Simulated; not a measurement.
# Li3Ru2: one candidate of a structure search, part 3 of 4

The task: take a trial cell of Li3Ru2 to zero force and stress.

DFT PBE, scalar-relativistic, plane waves, PAW.

### Step 4. Spin check on a coarse mesh

File input.yaml:

```yaml
crystal:
  lattice:
    - [4.1890404593, 0.0, 0.0]
    - [0.0, 4.1890404593, 0.0]
    - [0.0, 0.0, 6.9439884187]
  atoms:
    - { symbol: Li, position: [0.0, 0.0, 0.2439582337] }
    - { symbol: Li, position: [0.0, 0.0, 0.7560417663] }
    - { symbol: Li, position: [0.5, 0.5, 0.0] }
    - { symbol: Ru, position: [0.0, 0.5, 0.0], spin: 1.0 }
    - { symbol: Ru, position: [0.5, 0.0, 0.0], spin: 1.0 }
basis:
  ecutwfc: 420
kpoints:
  mp_grid: { grid: [4, 4, 4] }
hamiltonian:
  xc: pbe
scf:
  occupations: { method: gaussian, width: 0.1 }
  lower_state_search: "off"
output:
  forces: true
  stress: true
  eigenvalues: true
  populations: true
magnetization:
  spin_polarized: true
```

Launch:

```console
$ dft run input.yaml --threads 1 --pin off --max-ram 2048MiB --backend cpu --events-out ev --progress --plain --runs-dir out
```

The log of the run (excerpt; [...] marks lines left out):

```text
[...]
SCF converged after 17 iterations
Magnetization: 2.6503 μB (21.8251 up, 19.1749 down)
Absolute magnetization: 2.9245 μB (∫|ρ↑−ρ↓|, with the PAW one-centre terms)
Spin contamination: 0.0591 ħ² per cell (⟨S²⟩ above its minimum at these occupations)
[...]
        0.000000       1.149604       0.000000
        0.000000       0.000000       0.442037
  P = ⅓ Tr σ = 0.9137 GPa (9.137 kbar)
--- Band table (eV; the first three rows and the last of 36) ---
[... band rows left out ...]
[...]
--- Löwdin populations: 5 sites ---
  site symbol       q [e]    m [muB]
     0     Li      2.4762    -0.0366
     1     Li      2.4762    -0.0366
     2     Li      2.4265    -0.0370
     3     Ru     16.6092     1.3966
     4     Ru     16.6092     1.3966
  spilling = 0.009823 (of n_electrons = 41.000000)
```

Wall time 13 s (1 thread of Arm Neoverse V1, shared host); peak memory 0.4 GiB.

Per atom:

```tsv
atom	moment in the atom's sphere (μB)	Löwdin electrons
Li1	-0.01	2.48
Li2	-0.01	2.48
Li3	0.02	2.43
Ru4	0.98	16.61
Ru5	0.98	16.61
```

The Löwdin counts miss 0.40 of the 41 electrons, which the atomic orbitals do not span, so they are no charges.

The same cell is solved with trial moments on Ru. The largest site moment that stays is 0.98 μB and the cell's total 2.65 μB. The workflow keeps spin only above 0.25 μB on a site, so spin is kept from here on.

### Step 5. Relaxation on the finer mesh

The end of the coarse run is made exact in the group found at a tolerance of 0.06 Å and reduced to its primitive cell.

File input.yaml:

```yaml
crystal:
  lattice:
    - [4.1890404593, 0.0, 0.0]
    - [0.0, 4.1890404593, 0.0]
    - [0.0, 0.0, 6.9439884187]
  atoms:
    - { symbol: Li, position: [0.0, 0.0, 0.2439582337] }
    - { symbol: Li, position: [0.0, 0.0, 0.7560417663] }
    - { symbol: Li, position: [0.5, 0.5, 0.0] }
    - { symbol: Ru, position: [0.0, 0.5, 0.0], spin: 1.08 }
    - { symbol: Ru, position: [0.5, 0.0, 0.0], spin: 1.08 }
basis:
  ecutwfc: 420
kpoints:
  mp_grid: { grid: [10, 10, 6] }
hamiltonian:
  xc: pbe
scf:
  occupations: { method: gaussian, width: 0.1 }
output:
  forces: true
  stress: true
  eigenvalues: true
  populations: true
magnetization:
  spin_polarized: true
relax:
  adjacent_minimum: "off"
  f_tol: 0.01
  max_steps: 80
  cell: { stress_tol: 0.05 }
```

Launch:

```console
$ dft run input.yaml --threads 1 --pin off --max-ram 2048MiB --backend cpu --events-out ev --progress --plain --runs-dir out
```

The log of the run:

```text
Warning: RAYON_NUM_THREADS=1 ignored (pool sized by the plan → 1); use --threads N
[... 9 set-up lines as earlier in the session ...]
Crystal: 5 atoms, lattice volume = 121.854 Å³
Basis set: ecut = 420 eV, 2327 PW (Γ), exchange–correlation on 60×60×96 points (8 copies of the dense FFT grid, shifted against one another)
Bands: 27, of which v1, the nominal top of the filled ones, is band 21 counted from 1 (20 counted from 0)
[... 1 set-up line as earlier in the session ...]
Space group: P4/mmm (ITA 123), of the structure as read, at distance tolerance 5.0e-5 Å
Magnetic group: BNS 123.339 (UNI 999), of the structure as read, at distance tolerance 5.0e-5 Å
k-points: 84 of 600
[... 5 set-up lines as earlier in the session ...]
Initial density: superposition of atomic densities (chi_scale 0.1, normalization cell, long waves kept (reshape's long-wave potential 0.10 eV rms))
Starting moments: Σ|m| = 2.16 μB on 2 of 5 sites
[... 2 set-up lines as earlier in the session ...]
SCF iter   1: F=—  HF=-12367.664746 eV  |F-HF|=—  |Δ(HF+E_count)|=         —  Δρ=3.16e-2 (↑2.91e-2 ↓3.16e-2)  dr2=5.88e0  dr2_m=7.97e-2  M=2.011 μB ∫|m|=2.070 μB  β_m=0.30  ethr=3.10e-3  ⟨swp⟩=6.1  Hψ=19099  notcnv=0
Mixer restart at iter 1: flushing history
preconditioner: auto → none  [metal: Δε(μ)=0.001 eV  Ē_g=4.131 eV  σ=0.100 eV  W_gap=0.01  n_scr=20 (ndim 8)  ℏωp=14.7 eV  f_vac=0.157  D(μ)=5.92/eV (n_scr^D=46)  sad-step TF]
SCF iter   2: F=—  HF=-12366.152475 eV  |F-HF|=—  |Δ(HF+E_count)|=    1.51e0  Δρ=2.01e-2 (↑1.60e-2 ↓2.01e-2)  dr2=2.76e0  dr2_m=4.83e-2  M=2.094 μB ∫|m|=2.151 μB  β_m=0.48  ethr=3.10e-3  ⟨swp⟩=2.0  Hψ=8345  notcnv=0  defer=138
SCF iter   3: F=—  HF=-12365.358413 eV  |F-HF|=—  |Δ(HF+E_count)|=   7.94e-1  Δρ=1.06e-2 (↑8.50e-3 ↓1.06e-2)  dr2=7.25e-1  dr2_m=1.46e-2  M=1.975 μB ∫|m|=2.132 μB  β_m=0.43  ethr=3.10e-3  ⟨swp⟩=3.0  Hψ=7931  notcnv=0  defer=140
SCF iter   4: F=—  HF=-12365.230166 eV  |F-HF|=—  |Δ(HF+E_count)|=   1.28e-1  Δρ=3.86e-3 (↑3.86e-3 ↓3.86e-3)  dr2=5.03e-2  dr2_m=7.12e-3  M=2.009 μB ∫|m|=2.172 μB  β_m=0.67  ethr=1.77e-3  ⟨swp⟩=2.3  Hψ=7839  notcnv=0  defer=161
SCF iter   5: F=—  HF=-12365.268024 eV  |F-HF|=—  |Δ(HF+E_count)|=         —  Δρ=4.90e-3 (↑4.90e-3 ↓4.44e-3)  dr2=4.23e-3  dr2_m=2.36e-2  M=2.261 μB ∫|m|=2.487 μB  β_m=0.67  ethr=1.23e-4  ⟨swp⟩=2.4  Hψ=8123  notcnv=0  defer=162
Mixer restart at iter 5: flushing history
SCF iter   6: F=—  HF=-12365.267805 eV  |F-HF|=—  |Δ(HF+E_count)|=   2.20e-4  Δρ=3.35e-3 (↑3.35e-3 ↓3.09e-3)  dr2=6.84e-4  dr2_m=1.13e-2  M=2.364 μB ∫|m|=2.608 μB  β_m=0.84  ethr=1.03e-5  ⟨swp⟩=2.2  Hψ=7012  notcnv=0  defer=161
SCF iter   7: F=—  HF=-12365.270598 eV  |F-HF|=—  |Δ(HF+E_count)|=   2.79e-3  Δρ=1.70e-3 (↑9.97e-4 ↓1.70e-3)  dr2=9.11e-3  dr2_m=1.46e-3  M=2.487 μB ∫|m|=2.769 μB  β_m=0.71  ethr=1.67e-6  ⟨swp⟩=2.5  Hψ=8745  notcnv=0  defer=160
SCF iter   8: F=—  HF=-12365.269552 eV  |F-HF|=—  |Δ(HF+E_count)|=   1.05e-3  Δρ=9.32e-4 (↑9.32e-4 ↓5.90e-4)  dr2=4.28e-3  dr2_m=7.43e-5  M=2.547 μB ∫|m|=2.839 μB  β_m=0.52  ethr=1.67e-6  ⟨swp⟩=2.5  Hψ=8904  notcnv=0  defer=160
SCF iter   9: F=—  HF=-12365.268685 eV  |F-HF|=—  |Δ(HF+E_count)|=   8.66e-4  Δρ=4.06e-4 (↑4.06e-4 ↓2.12e-4)  dr2=3.62e-5  dr2_m=9.18e-5  M=2.542 μB ∫|m|=2.839 μB  β_m=0.65  ethr=1.67e-6  ⟨swp⟩=2.0  Hψ=7882  notcnv=0  defer=157
SCF iter  10: F=—  HF=-12365.268747 eV  |F-HF|=—  |Δ(HF+E_count)|=   6.13e-5  Δρ=1.40e-4 (↑1.40e-4 ↓1.16e-4)  dr2=3.14e-6  dr2_m=1.73e-5  M=2.532 μB ∫|m|=2.827 μB  β_m=0.70  ethr=8.82e-8  ⟨swp⟩=2.0  Hψ=7783  notcnv=0  defer=157
SCF iter  11: F=—  HF=-12365.268752 eV  |F-HF|=—  |Δ(HF+E_count)|=   5.71e-6  Δρ=6.27e-5 (↑5.78e-5 ↓6.27e-5)  dr2=9.46e-7  dr2_m=3.81e-6  M=2.536 μB ∫|m|=2.832 μB  β_m=0.64  ethr=7.67e-9  ⟨swp⟩=2.0  Hψ=7641  notcnv=0  defer=157
SCF iter  12: F=—  HF=-12365.268753 eV  |F-HF|=—  |Δ(HF+E_count)|=   4.40e-7  Δρ=1.27e-5 (↑7.60e-6 ↓1.27e-5)  dr2=4.89e-8  dr2_m=9.74e-8  M=2.538 μB ∫|m|=2.835 μB  β_m=0.82  ethr=2.31e-9  ⟨swp⟩=2.2  Hψ=8104  notcnv=0  defer=157
SCF iter  13: F=—  HF=-12365.268753 eV  |F-HF|=—  |Δ(HF+E_count)|=   1.62e-7  Δρ=3.66e-6 (↑3.03e-6 ↓3.66e-6)  dr2=3.94e-9  dr2_m=1.16e-8  M=2.538 μB ∫|m|=2.836 μB  β_m=0.86  ethr=1.19e-10  ⟨swp⟩=2.1  Hψ=8058  notcnv=0  defer=157
SCF iter  14: F=-12365.268753 eV  HF=-12365.268753 eV  |F-HF|=7.72e-9  |Δ(HF+E_count)|=   7.61e-9  Δρ=2.03e-6 (↑2.03e-6 ↓5.85e-7)  dr2=9.69e-9  dr2_m=8.55e-10  M=2.538 μB ∫|m|=2.836 μB  ethr=9.60e-12  ⟨swp⟩=6.3  Hψ=16820  notcnv=0
the search or the solves at the SCF's close seem to have found levels that the self-consistency loop had missed (the run counts 1). By its estimate they hold under 1e-12 electrons; where the run keeps them, the occupations were computed again with them
SCF 1 converged in 14 iterations: F = -12365.268753 eV  dr2 = 9.69e-9
relax step   1: F+E_penalty+E_count = -12365.26875310 eV  Δ(F+E_penalty+E_count) = +0.000e0 eV  max|allowed force component| = 2.671e-2 eV/Å  Δτ_max = 0.0000 Å  P = +1.057 GPa  Ω = 121.854 Å³  (14 SCF iters, dr2 threshold 1.00e-7 eV, accepted)
[... from here on, the SCF cycles and remarks between the steps are left out ...]
relax step   2: F+E_penalty+E_count = -12365.28061462 eV  Δ(F+E_penalty+E_count) = -1.186e-2 eV  max|allowed force component| = 2.501e-2 eV/Å  Δτ_max = 0.0086 Å  P = +0.548 GPa  Ω = 124.509 Å³  energy of the carried Pulay correction = -2.713e-4 eV  (8 SCF iters, dr2 threshold 5.00e-7 eV, accepted)
relax step   3: F+E_penalty+E_count = -12365.28967791 eV  Δ(F+E_penalty+E_count) = -9.063e-3 eV  max|allowed force component| = 5.994e-2 eV/Å  Δτ_max = 0.1007 Å  P = +0.136 GPa  Ω = 131.377 Å³  energy of the carried Pulay correction = -9.464e-4 eV  (11 SCF iters, dr2 threshold 5.00e-7 eV, accepted)
relax step   4: F+E_penalty+E_count = -12365.29228512 eV  Δ(F+E_penalty+E_count) = -2.607e-3 eV  max|allowed force component| = 7.582e-3 eV/Å  Δτ_max = 0.0042 Å  P = +0.027 GPa  Ω = 132.606 Å³  energy of the carried Pulay correction = -1.063e-3 eV  (7 SCF iters, dr2 threshold 2.71e-7 eV, accepted)
relax step   5: F+E_penalty+E_count = -12365.29284281 eV  Δ(F+E_penalty+E_count) = -5.577e-4 eV  max|allowed force component| = 1.382e-2 eV/Å  Δτ_max = 0.0107 Å  P = -0.028 GPa  Ω = 134.212 Å³  energy of the carried Pulay correction = -1.215e-3 eV  (8 SCF iters, dr2 threshold 3.00e-8 eV, accepted)
relax step   6: F+E_penalty+E_count = -12365.29297211 eV  Δ(F+E_penalty+E_count) = -1.293e-4 eV  max|allowed force component| = 1.169e-2 eV/Å  Δτ_max = 0.0134 Å  P = -0.027 GPa  Ω = 135.328 Å³  energy of the carried Pulay correction = -1.319e-3 eV  (8 SCF iters, dr2 threshold 1.19e-8 eV, accepted)
relax step   7: F+E_penalty+E_count = -12365.29298934 eV  Δ(F+E_penalty+E_count) = -1.723e-5 eV  max|allowed force component| = 2.332e-3 eV/Å  Δτ_max = 0.0100 Å  P = -0.006 GPa  Ω = 135.934 Å³  energy of the carried Pulay correction = -1.375e-3 eV  (8 SCF iters, dr2 threshold 8.55e-9 eV, accepted)
relax step   8: F+E_penalty+E_count = -12365.29494877 eV  Δ(F+E_penalty+E_count) = -1.959e-3 eV  max|allowed force component| = 2.333e-3 eV/Å  Δτ_max = 0.0000 Å  P = +0.017 GPa  Ω = 135.934 Å³  stress off target by 4.75e-2 GPa  SCF on the basis re-selected at this cell (its energy is not comparable with the rows above)  (22 SCF iters)
basis re-selected at this cell: Δ(F+E_penalty+E_count) = -1.959e-3 eV, ΔP = +0.023 GPa vs the last step (what re-selecting the basis moved, of the pressure what is left beyond the Pulay correction that the steps carried, after the strain that the cell walked since its last selection, with what the two solves' SCF thresholds leave and, on support functions, any second-order correction that the steps lacked; it is no measure of the basis error at this ecutwfc). The dense FFT grid was sized anew with the basis: this SCF ran on 30×30×50 points, the steps before it on 30×30×48, so part of this shift can come from that change (see relax.cell in the input reference). This SCF's stress stands 4.75e-2 GPa from its target on what of the cell is left free (relax.cell.stress_tol is 5.00e-2 GPa) and its largest allowed force component is 2.33e-3 eV/Å (relax.f_tol is 1.00e-2 eV/Å): within both
SCF converged after 22 iterations
Magnetization: 2.8944 μB (21.9472 up, 19.0528 down)
Absolute magnetization: 3.2120 μB (∫|ρ↑−ρ↓|, with the PAW one-centre terms)
Spin contamination: 0.0840 ħ² per cell (⟨S²⟩ above its minimum at these occupations)
Per-site moments (μB) at R_I (Å): [(-0.013538668583498911, 1.1181171039685593), (-0.013538668583498888, 1.1181171039685593), (0.008249731059236617, 0.8796234198058441), (1.10522325984289, 0.8796234198058441), (1.1052232598428893, 0.8796234198058441)]
Free energy (F): -12365.294949 eV
Harris-Foulkes:  -12365.294949 eV  (|F-HF|=1.27e-11)
Internal energy: -12365.269641 eV  (E = F + TS)
E sigma→0 (E₀):  -12365.282295 eV
Entropy (-TS):   -0.025308 eV (-5.062 meV/atom)
Fermi energy:    3.388129 eV
--- Per-component energies (eV) ---
  E_band       = -945.876724
  E_kinetic    = 1098.705821
  E_local      = -8470.719210  (includes V_loc(G=0)·N_el)
  E_nonlocal   = 597.037562
  E_hartree    = 3415.105823
  E_xc         = -408.150140
  E_vxc        = -512.661405  (∫ρ·V_xc dr)
  E_paw        = -6989.211105  (= ΣΔE_a)
  E_vpaw       = -488.450603  (= ΣTr[D̂ρ^β])
  E_aug_tail   = -0.000308  (compensation charges beyond the density's cutoff)
  E_ewald      = -1608.038084
  E_smearing   = -0.025308  (= −TS)
  E_closure    = 0.000000  (closes the sum)
  Σ components = -12365.294949   (vs F -12365.294949, Δ=0.00e0)
--- Forces (eV/Å), atoms counted from 1 ---
  atom   1  Li     0.00000000     0.00000000    -0.00233265
  atom   2  Li    -0.00000000     0.00000000     0.00233265
  atom   3  Li     0.00000000    -0.00000000    -0.00000000
  atom   4  Ru    -0.00000000    -0.00000000     0.00000000
  atom   5  Ru     0.00000000    -0.00000000    -0.00000000
  max |Σ_I F_I| component: 4.26e-29 eV/Å
--- Stress (GPa, compression-positive) ---
        0.001579      -0.000000      -0.000000
       -0.000000       0.001579      -0.000000
       -0.000000      -0.000000       0.047460
  P = ⅓ Tr σ = 0.0169 GPa (0.169 kbar)
--- Band table (eV; the first three rows and the last of 168) ---
  k-point 0 ↑: bands = ["-68.6333", "-68.6065", "-42.6360", "-42.6357", "-41.4099", "-38.7866", "-38.7866", "-38.6849", "-38.6534", "-38.6187", "-38.6187", "-0.6910", "0.6076", "0.8554", "1.4750", "1.4750", "1.6051", "2.9122", "3.0179", "3.0179", "3.3793", "3.4462", "4.7352", "4.9820", "6.2666", "6.2666", "9.8061"]
[... 3 lines left out ...]
--- Relaxed structure (7 steps of the walk, 7 accepted, 1 SCFs on fresh bases) ---
  F+E_penalty+E_count = -12365.29494877 eV   max|allowed force component| = 2.333e-3 eV/Å   (the final SCF, on the basis selected at the relaxed cell)
  cell:  # Å, volume = 135.9339 Å³
    - [4.264840823301062, -8.136650822371426e-35, 0.0]
    - [-8.136650822371426e-35, 4.264840823301062, 0.0]
    - [0.0, 0.0, 7.473466144003538]
  atoms:
    - { symbol: Li, position: [-2.437955665305415e-35, 6.061215742472026e-37, 0.22390405377877434] }
    - { symbol: Li, position: [-1.5759160930427269e-35, -1.1897942013000643e-36, 0.7760959462212257] }
    - { symbol: Li, position: [0.5, 0.5, -4.9963317084609106e-20] }
    - { symbol: Ru, position: [2.4738739808163606e-35, 0.5, -4.9963317084609106e-20] }
    - { symbol: Ru, position: [0.5, -1.885711564324629e-36, -4.9963317084609106e-20] }
--- Löwdin populations: 5 sites ---
  site symbol       q [e]    m [muB]
     0     Li      2.4743    -0.0557
     1     Li      2.4743    -0.0557
     2     Li      2.4511    -0.0290
     3     Ru     16.5913     1.5508
     4     Ru     16.5913     1.5508
  spilling = 0.010188 (of n_electrons = 41.000000)
```

Wall time 5.7 min (1 thread of Arm Neoverse V1, shared host); peak memory 0.73 GiB.

Step by step:

```csv
step,E - E(step 1) (eV/cell),largest force component (eV/Å),pressure (GPa),volume (Å³)
1,0.0000,0.0267,1.06,121.85
2,-0.0119,0.0250,0.55,124.51
3,-0.0209,0.0599,0.14,131.38
4,-0.0235,0.0076,0.03,132.61
5,-0.0241,0.0138,-0.03,134.21
6,-0.0242,0.0117,-0.03,135.33
7,-0.0242,0.0023,-0.01,135.93
8,-0.0262,0.0023,0.02,135.93
```

Step 1 is the start. Step 8 repeats the geometry before it on a plane-wave basis chosen anew for that cell, so its energy need not be comparable with the rows above.

|  | before | after | change |
| --- | --- | --- | --- |
| a (Å) | 4.189 | 4.265 | +1.8 % |
| b (Å) | 4.189 | 4.265 | +1.8 % |
| c (Å) | 6.944 | 7.473 | +7.6 % |
| volume (Å³/atom) | 24.37 | 27.19 | +11.6 % |
| shortest distance (Å) | 2.095 | 2.132 | +1.8 % |
| space group (0.01 Å) | P4/mmm | P4/mmm | same |

Forces and stress were held to the start's 16 operations: a distortion of lower symmetry was not tested.

Site by site:

```tsv
atom	moment in the atom's sphere (μB)	Löwdin electrons
Li1	-0.01	2.47
Li2	-0.01	2.47
Li3	0.01	2.45
Ru4	1.11	16.59
Ru5	1.11	16.59
```

The Löwdin counts miss 0.42 of the 41 electrons, which the atomic orbitals do not span, so they are no charges.

### Step 6. A further run, with the input changed

File input.yaml:

```yaml
crystal:
  lattice:
    - [4.2648408233, 0.0, 0.0]
    - [0.0, 4.2648408233, 0.0]
    - [0.0, 0.0, 7.473466144]
  atoms:
    - { symbol: Li, position: [0.0, 0.0, 0.2239040538] }
    - { symbol: Li, position: [0.0, 0.0, 0.7760959462] }
    - { symbol: Li, position: [0.5, 0.5, 0.0] }
    - { symbol: Ru, position: [0.0, 0.5, 0.0], spin: 1.08 }
    - { symbol: Ru, position: [0.5, 0.0, 0.0], spin: 1.08 }
basis:
  ecutwfc: 420
kpoints:
  mp_grid: { grid: [10, 10, 6] }
hamiltonian:
  xc: PBE-sol
scf:
  occupations: { method: gaussian, width: 0.1 }
  max_iter: 60
output:
  forces: true
  eigenvalues: true
  stress: true
magnetization:
  spin_polarized: true
```

Launch:

```console
$ dft run input.yaml --threads 1 --pin off --max-ram 2048MiB --backend cpu --events-out ev --progress --plain --runs-dir out
```

The log of the run:

```text
Error: YAML parse error: error: line 17 column 7: hamiltonian.xc: unknown variant `PBE-sol`, expected one of `lda`, `lda-pw`, `pw92`, `pbe`, `pbesol`, `rpbe`, `revpbe`, `blyp`, `pbe0`, `revpbe0`, `b3lyp`, `b3lyp5`, `hse06`, `wpbeh`, `hiss`, `lc_wpbe`, `cam_b3lyp`, `hf`, `r2scan`, `r2scanh`, `r2scan0`, `r2scan50`
  --> <input>:17:7
   |
15 |   mp_grid: { grid: [10, 10, 6] }
16 | hamiltonian:
17 |   xc: PBE-sol
   |       ^ hamiltonian.xc: unknown variant `PBE-sol`, expected one of `lda`, `lda-pw`, `pw92`, `pbe`, `pbesol`, `rpbe`, `revpbe`, `blyp`, `pbe0`, `revpbe0`, `b3lyp`, `b3lyp5`, `hse06`, `wpbeh`, `hiss`, `lc_wpbe`, `cam_b3lyp`, `hf`, `r2scan`, `r2scanh`, `r2scan0`, `r2scan50`
18 | scf:
19 |   occupations: { method: gaussian, width: 0.1 }
   |
```

Run time: 0.02 s. Hardware: 1 thread of Arm Neoverse V1, shared host; peak memory 0.021 GiB.

### Step 7. Why it ended so

Nothing was computed: the input was turned down at the start. Its message: «line 17 column 7: hamiltonian.xc: unknown variant `PBE-sol`, expected one of `lda`, `lda-pw`, `pw92`, `pbe`, `pbesol`, `rpbe`, `revpbe`, `blyp`, ...»

In the input, hamiltonian.xc is PBE-sol. The functional or method isn't one that the program knows by that name.


(Continued in part 4 of 4.)
